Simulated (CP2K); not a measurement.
# PM3 run of Si2H3SCl3 (SMILES Cl[SiH2]S[SiH](Cl)Cl)

What is the energy change on altering one bond length of Si2H3SCl3 at PM3? 

Program for the calculation: CP2K 2026.2.

2 further runs of the same task are left out: 1 that didn't finish, 1 set aside as unsound or not needed.

### 1 The structure to begin with

The species is Si2H3SCl3 (9 atoms), meant as a singlet with charge 0. SMILES: `Cl[SiH2]S[SiH](Cl)Cl`. Geometry: a rough force-field guess. This is one conformer, not always the lowest.

Bond lengths: Cl1–Si2 1.980 Å, Si2–S3 2.094 Å, S3–Si4 2.149 Å, Si4–Cl5 2.060 Å, Si4–Cl6 1.968 Å, Si2–H7 1.478 Å, Si2–H8 1.447 Å, Si4–H9 1.467 Å. Some angles: Cl1–Si2–S3 108.2°, Si2–S3–Si4 95.0°, S3–Si4–Cl5 109.3°, S3–Si4–Cl6 112.1°, Cl5–Si4–Cl6 107.5°, Cl1–Si2–H7 108.9°, Cl1–Si2–H8 109.0°, S3–Si2–H7 108.6°, S3–Si2–H8 109.7°, S3–Si4–H9 109.8°.

### 2 Energy and gradient at PM3

molecule.pdb reads:

```
HETATM    1 Cl   MOL A   1      -2.468   2.392  -0.084  1.00  0.00          CL
HETATM    2 Si   MOL A   1      -1.343   0.766  -0.182  1.00  0.00          SI
HETATM    3 S    MOL A   1       0.593   1.273   0.433  1.00  0.00           S
HETATM    4 Si   MOL A   1       1.413  -0.686   0.107  1.00  0.00          SI
HETATM    5 Cl   MOL A   1       0.839  -1.930   1.646  1.00  0.00          CL
HETATM    6 Cl   MOL A   1       3.380  -0.668   0.062  1.00  0.00          CL
HETATM    7 H    MOL A   1      -1.287   0.306  -1.585  1.00  0.00           H
HETATM    8 H    MOL A   1      -1.889  -0.239   0.704  1.00  0.00           H
HETATM    9 H    MOL A   1       0.851  -1.261  -1.120  1.00  0.00           H
END
```

qs.inp reads:

```
&GLOBAL
   PROJECT_NAME qs
   RUN_TYPE ENERGY_FORCE
   PRINT_LEVEL MEDIUM
&END GLOBAL
&FORCE_EVAL
   METHOD Quickstep
   &DFT
      &QS
         METHOD PM3
         EPS_DEFAULT 1.0E-10
         &SE
            &COULOMB
               CUTOFF [angstrom] 50
               RC_RANGE [angstrom] 0
            &END COULOMB
            &EXCHANGE
               CUTOFF [angstrom] 50
               RC_RANGE [angstrom] 0
            &END EXCHANGE
         &END SE
      &END QS
      # isolated system
      &POISSON
         PERIODIC NONE
         POISSON_SOLVER ANALYTIC
      &END POISSON
      &SCF
         SCF_GUESS ATOMIC
         EPS_SCF 1.0E-06
         MAX_SCF 100
         ADDED_MOS 8
         &DIAGONALIZATION
            ALGORITHM STANDARD
         &END DIAGONALIZATION
         &MIXING
            METHOD DIRECT_P_MIXING
            ALPHA 0.4
         &END MIXING
      &END SCF
      # extra output
      &PRINT
         &MOMENTS
            PERIODIC F
            REFERENCE COM
            MAX_MOMENT 1
         &END MOMENTS
         &MO ON
            ENERGIES T
            OCCUPATION_NUMBERS T
            NDIGITS 6
            &EACH
               QS_SCF 0
            &END EACH
            ADD_LAST NUMERIC
         &END MO
         &HIRSHFELD OFF
         &END HIRSHFELD
      &END PRINT
   &END DFT
   &SUBSYS
      &CELL
         ABC 21.8 20.3 19.2
         PERIODIC NONE
      &END CELL
      &TOPOLOGY
         COORD_FILE_NAME molecule.pdb
         COORD_FILE_FORMAT PDB
         CONN_FILE_FORMAT OFF
         &CENTER_COORDINATES
         &END CENTER_COORDINATES
      &END TOPOLOGY
   &END SUBSYS
   # extra output
   &PRINT
      &FORCES ON
      &END FORCES
   &END PRINT
&END FORCE_EVAL
```

On the command line:

```bash
OMP_NUM_THREADS=1 cp2k.psmp qs.inp > qs.out
```

What it wrote:

```text
CP2K| version string:                                       CP2K version 2026.2
[...]
 GLOBAL| Method name                                                        CP2K
[...]
 GLOBAL| Run type                                                   ENERGY_FORCE
[...]
                             - Atoms:                                          9
[...]
                             - Spherical basis functions:                     27
[...]
 Number of electrons:                                                         38
[...]
     1 P_Mix/Diag. 0.40E+00    0.0     0.77210127       -44.1420960533 -4.41E+01
[...]
    17 DIIS/Diag.  0.16E-06    0.0     0.00000077       -48.9328917040 -1.84E-11
  *** SCF run converged in    17 steps ***
  Core-core repulsion energy [eV]:                           2383.20663309994734
  Core Hamiltonian energy [eV]:                             -2000.83704947864271
  Two-electron integral energy [eV]:                        -3427.80256598087362
  Electronic energy [eV]:                                   -3714.73833246907952
  Total energy [eV]:                                        -1331.53169936913218
  Atomic reference energy [eV]:                              1326.66426555269368
  Heat of formation [kcal/mol]:                              -112.24569923578510
[...]
 SE_DIPOLE| Moment [Debye]          0.88634776       1.69922154       2.38776275
 SE_DIPOLE| Derivative [a.u.]       0.00000000       0.00000000       0.00000000
 ENERGY| Total FORCE_EVAL ( QS ) energy [hartree]            -48.932891704011631
 FORCES| Atomic forces [hartree/bohr]
 FORCES|   Atom     x               y               z               |f|
 FORCES|      1 -1.43920226E-02  1.71166475E-02  2.82732356E-04   2.23649251E-02
 FORCES|      2 -3.91327460E-03 -7.03255770E-03 -8.93384730E-03   1.20243176E-02
 FORCES|      3  2.00426258E-02  1.64592714E-02  8.88987147E-03   2.74161317E-02
 FORCES|      4 -1.02467142E-02 -3.64422853E-03  7.40962001E-04   1.09006687E-02
 FORCES|      5  2.71358443E-04 -6.01187431E-03  5.36109903E-03   8.05963094E-03
 FORCES|      6  1.87282222E-02 -4.21987517E-04 -4.34433490E-04   1.87380125E-02
 FORCES|      7 -2.46656140E-03 -3.87234818E-03 -4.16114234E-03   6.19629818E-03
 FORCES|      8 -6.18427534E-03 -9.31384153E-03  4.30363393E-03   1.19797400E-02
 FORCES|      9 -1.83935823E-03 -3.27908110E-03 -6.04887565E-03   7.12211403E-03
 FORCES| Sum     1.42941214E-15 -6.93889390E-16 -5.82867088E-16
 FORCES| Total atomic force                                       1.69246436E-15
[...]
```

Wall time 0.3 s (1 thread of Arm Neoverse V1, shared host).

### 3 The distorted shape

molecule.pdb reads:

```
HETATM    1 Cl   MOL A   1      -2.271   2.594   0.345  1.00  0.00          CL
HETATM    2 Si   MOL A   1      -1.146   0.968   0.248  1.00  0.00          SI
HETATM    3 S    MOL A   1       0.790   1.475   0.862  1.00  0.00           S
HETATM    4 Si   MOL A   1       1.610  -0.484   0.537  1.00  0.00          SI
HETATM    5 Cl   MOL A   1       1.036  -1.729   2.076  1.00  0.00          CL
HETATM    6 Cl   MOL A   1       3.577  -0.467   0.492  1.00  0.00          CL
HETATM    7 H    MOL A   1      -1.091   0.508  -1.155  1.00  0.00           H
HETATM    8 H    MOL A   1      -1.692  -0.038   1.134  1.00  0.00           H
HETATM    9 H    MOL A   1       0.851  -1.261  -1.120  1.00  0.00           H
END
```

job.inp reads:

```
&FORCE_EVAL
  METHOD QS
  &DFT
    CHARGE 0
    MULTIPLICITY 1
    # Quickstep
    &QS
      METHOD PM3
      EPS_DEFAULT 1.0E-10
      &SE
        &COULOMB
          CUTOFF [angstrom] 50
          RC_RANGE [angstrom] 0
        &END COULOMB
        &EXCHANGE
          CUTOFF [angstrom] 50
          RC_RANGE [angstrom] 0
        &END EXCHANGE
      &END SE
    &END QS
    # no periodic images
    &POISSON
      PERIODIC NONE
      POISSON_SOLVER ANALYTIC
    &END POISSON
    &SCF
      SCF_GUESS ATOMIC
      EPS_SCF 1.0E-06
      MAX_SCF 100
      ADDED_MOS 8
      &DIAGONALIZATION
        ALGORITHM STANDARD
      &END DIAGONALIZATION
      &MIXING
        METHOD DIRECT_P_MIXING
        ALPHA 0.4
      &END MIXING
    &END SCF
    &PRINT
      &MOMENTS
        PERIODIC F
        REFERENCE COM
        MAX_MOMENT 1
      &END MOMENTS
      &MO ON
        ENERGIES T
        OCCUPATION_NUMBERS T
        NDIGITS 6
        &EACH
          QS_SCF 0
        &END EACH
        ADD_LAST NUMERIC
      &END MO
      &HIRSHFELD OFF
      &END HIRSHFELD
    &END PRINT
  &END DFT
  &SUBSYS
    &CELL
      ABC [angstrom] 21.8 20.3 19.2
      PERIODIC NONE
    &END CELL
    &TOPOLOGY
      COORD_FILE_NAME molecule.pdb
      COORD_FILE_FORMAT PDB
      CONN_FILE_FORMAT OFF
      &CENTER_COORDINATES
      &END CENTER_COORDINATES
    &END TOPOLOGY
  &END SUBSYS
  &PRINT
    &FORCES ON
    &END FORCES
  &END PRINT
&END FORCE_EVAL

&GLOBAL
  PROJECT job
  RUN_TYPE ENERGY_FORCE
  PRINT_LEVEL MEDIUM
&END GLOBAL
```

On the command line:

```bash
OMP_NUM_THREADS=1 cp2k.psmp -i job.inp -o job.out
```

What it wrote:

```text
CP2K| version string:                                       CP2K version 2026.2
[...]
 GLOBAL| Method name                                                        CP2K
[...]
 GLOBAL| Run type                                                   ENERGY_FORCE
[...]
                             - Atoms:                                          9
[...]
                             - Spherical basis functions:                     27
[...]
 Number of electrons:                                                         38
[...]
     1 P_Mix/Diag. 0.40E+00    0.0     0.76733423       -44.1807449431 -4.42E+01
[...]
    17 DIIS/Diag.  0.24E-06    0.0     0.00000073       -48.8885584443 -1.33E-11
  *** SCF run converged in    17 steps ***
  Core-core repulsion energy [eV]:                           2367.62135822232403
  Core Hamiltonian energy [eV]:                             -1999.94893963568757
  Two-electron integral energy [eV]:                        -3395.99549721419044
  Electronic energy [eV]:                                   -3697.94668824278278
  Total energy [eV]:                                        -1330.32533002045875
  Atomic reference energy [eV]:                              1326.66426555269368
  Heat of formation [kcal/mol]:                               -84.42615896362682
[...]
 SE_DIPOLE| Moment [Debye]          0.91504480       1.63159525       2.28938277
 SE_DIPOLE| Derivative [a.u.]       0.00000000       0.00000000       0.00000000
 ENERGY| Total FORCE_EVAL ( QS ) energy [hartree]            -48.888558444261790
 FORCES| Atomic forces [hartree/bohr]
 FORCES|   Atom     x               y               z               |f|
 FORCES|      1 -1.43866806E-02  1.70147791E-02  2.96125476E-04   2.22837828E-02
 FORCES|      2 -4.17755235E-03 -6.87805389E-03 -8.67676841E-03   1.18340981E-02
 FORCES|      3  2.03546206E-02  1.30695757E-02  6.98855771E-03   2.51786482E-02
 FORCES|      4 -3.68654456E-02 -3.06343238E-02 -5.73131274E-02   7.47149077E-02
 FORCES|      5  2.84544445E-04 -5.32910619E-03  2.16068596E-03   5.75750833E-03
 FORCES|      6  1.60189560E-02 -1.27823434E-03 -1.92676929E-03   1.61849707E-02
 FORCES|      7 -1.75793566E-03 -4.54775982E-03 -4.60364122E-03   6.70566698E-03
 FORCES|      8 -6.05365460E-03 -9.20870889E-03  4.30581785E-03   1.18316153E-02
 FORCES|      9  2.65831477E-02  2.77918321E-02  5.87691193E-02   7.02343154E-02
 FORCES| Sum    -4.30211422E-16  3.33066907E-16  2.77555756E-16
 FORCES| Total atomic force                                       6.10780345E-16
[...]
```

Run time: 0.28 s. Hardware: 1 thread of Arm Neoverse V1, shared host.

### 4 What came out

At PM3:

| quantity | value |
| --- | --- |
| first shape: total energy | -48.93289 Eh |
| first shape: dipole moment | 3.06 D |
| first shape: HOMO energy | -9.49 eV |
| first shape: LUMO energy | -2.36 eV |
| first shape: HOMO–LUMO gap | 7.13 eV |
| first shape: heat of formation at this unrelaxed shape | -112.2 kcal/mol |
| first shape: largest force on an atom | 1.410 eV/Å |
| distorted shape: total energy | -48.88856 Eh |
| distorted shape: dipole moment | 2.96 D |
| distorted shape: HOMO energy | -9.53 eV |
| distorted shape: LUMO energy | -2.44 eV |
| distorted shape: HOMO–LUMO gap | 7.09 eV |
| distorted shape: heat of formation at this unrelaxed shape | -84.4 kcal/mol |
| distorted shape: largest force on an atom | 3.842 eV/Å |
| energy change with the Si4–H9 bond stretched from 1.467 to 1.981 Å | 1.206 eV |

**Reading.** With the Si4–H9 bond stretched from 1.467 to 1.981 Å the energy rises by 1.21 eV (116 kJ/mol). The first shape isn't relaxed at this level, so the change isn't measured from a minimum. The largest force (first shape) is 1.41 eV/Å: the shape isn't a stationary point for this species at this level.
